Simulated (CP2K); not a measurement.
# How the settings of CP2K move a run on MgSnP2

Simulated with CP2K 2026.2. This is a test of settings. The cell was built from a prototype and was relaxed with r2SCAN in plane waves (unnamed code). It may be hypothetical. All runs are without spin polarisation.

Space group P-4m2 (No. 115), tetragonal; a = 4.085 Å, c = 5.970 Å in the conventional setting, 24.90 Å³ an atom. Mg has 4 P at 2.52 Å; P has 2 Mg at 2.52 Å and 2 Sn at 2.53 Å; Sn has 4 P at 2.53 Å.

The base run uses PBE in the SZV-MOLOPT-SR basis.

```
&GLOBAL
 PROJECT run
 RUN_TYPE ENERGY_FORCE
 PRINT_LEVEL LOW
&END GLOBAL
&FORCE_EVAL
 METHOD QS
 STRESS_TENSOR ANALYTICAL
 &DFT
  BASIS_SET_FILE_NAME BASIS_MOLOPT
  POTENTIAL_FILE_NAME GTH_POTENTIALS
  &QS
   EXTRAPOLATION USE_GUESS
  &END QS
  &MGRID
   CUTOFF 700
   REL_CUTOFF 50
  &END MGRID
  &XC
   &XC_FUNCTIONAL PBE
   &END XC_FUNCTIONAL
  &END XC
  &KPOINTS
   SCHEME MONKHORST-PACK 5 5 3
   SYMMETRY F
   FULL_GRID F
  &END KPOINTS
  &SCF
   ADDED_MOS 10
   EPS_SCF 1e-6
   MAX_SCF 80
   &DIAGONALIZATION
   &END DIAGONALIZATION
   &MIXING
    METHOD BROYDEN_MIXING
    ALPHA 0.3
   &END MIXING
   &SMEAR
    METHOD FERMI_DIRAC
    ELECTRONIC_TEMPERATURE [K] 232
   &END SMEAR
   &PRINT
    &ITERATION_INFO
    &END ITERATION_INFO
   &END PRINT
  &END SCF
  &PRINT
   &BAND_STRUCTURE
    FILE_NAME bands.bs
    ADDED_MOS 6
    &KPOINT_SET
     UNITS B_VECTOR
     SPECIAL_POINT 0.00000000 0.00000000 0.00000000
     NPOINTS 0
    &END KPOINT_SET
    &KPOINT_SET
     UNITS B_VECTOR
     SPECIAL_POINT 0.00000000 0.50000000 0.00000000
     NPOINTS 0
    &END KPOINT_SET
    &KPOINT_SET
     UNITS B_VECTOR
     SPECIAL_POINT 0.50000000 0.50000000 0.00000000
     NPOINTS 0
    &END KPOINT_SET
    &KPOINT_SET
     UNITS B_VECTOR
     SPECIAL_POINT 0.00000000 0.00000000 0.50000000
     NPOINTS 0
    &END KPOINT_SET
    &KPOINT_SET
     UNITS B_VECTOR
     SPECIAL_POINT 0.00000000 0.50000000 0.50000000
     NPOINTS 0
    &END KPOINT_SET
    &KPOINT_SET
     UNITS B_VECTOR
     SPECIAL_POINT 0.50000000 0.50000000 0.50000000
     NPOINTS 0
    &END KPOINT_SET
   &END BAND_STRUCTURE
  &END PRINT
 &END DFT
 &SUBSYS
  &CELL
   A 4.08476040 0.00000000 0.00000000
   B 0.00000000 4.08476040 0.00000000
   C -0.00000000 0.00000000 5.96985091
  &END CELL
  &COORD
   SCALED
   Mg -0.00000000 0.00000000 0.00000000
   P 0.00000000 0.50000000 0.24851620
   Sn 0.50000000 0.50000000 0.50000000
   P 0.50000000 0.00000000 0.75148380
  &END COORD
  &KIND Mg
   BASIS_SET SZV-MOLOPT-SR-GTH
   POTENTIAL GTH-PBE
  &END KIND
  &KIND P
   BASIS_SET SZV-MOLOPT-SR-GTH
   POTENTIAL GTH-PBE
  &END KIND
  &KIND Sn
   BASIS_SET SZV-MOLOPT-SR-GTH
   POTENTIAL GTH-PBE
  &END KIND
 &END SUBSYS
 &PRINT
  &STRESS_TENSOR
  &END STRESS_TENSOR
  &FORCES
  &END FORCES
 &END PRINT
&END FORCE_EVAL
```

Command: `cp2k.psmp -i run.inp`. It took 6.4 s on 2 threads of Arm Neoverse V2 (shared host), peak memory 0.41 GiB.

It converged with a gap of 0.74 eV and a pressure of 3.71 GPa (positive in compression). Pressures on CP2K's grid carry noise of some tenths of a GPa.

Each further run moved one setting: CUTOFF (density grid cutoff in Ry); KPOINTS (Monkhorst-Pack mesh); REL_CUTOFF (grid cutoff relative to the Gaussians, in Ry); ALPHA (mixing weight); CHARGE (charge of the cell). Changes are from the base run, which isn't itself converged in every setting; energies of another Hamiltonian, functional, basis or charge aren't compared, and those at a high electronic temperature are mostly its entropy term. CP2K's gap is over the listed points.

| setting | how it ended | gap change (eV) | energy change (meV/atom) | pressure change (GPa) | time (s) |
| --- | --- | --- | --- | --- | --- |
| CUTOFF = 120 | converged | -0.10 | 29078.5 | -497.44 | 2.3 |
| KPOINTS = 7x7x7 | converged | 0.00 | -4.9 | 0.02 | 8.8 |
| REL_CUTOFF = 30 | converged | 0.00 | 0.3 | -0.01 | 6 |
| ALPHA = 0.6 | converged | 0.00 | 0.0 | 0.00 | 5 |
| KPOINTS = 3x3x3 | converged | -0.03 | 57.3 | 0.19 | 5.6 |
| CHARGE = 1 (poor on purpose) | converged | – | – | – | 6.1 |

REL_CUTOFF = 30 changes nothing that matters here. ALPHA = 0.6 changes nothing that matters here.

No spin-orbit coupling is included; it can move band edges with weight on the heavy atoms by tenths of an eV.
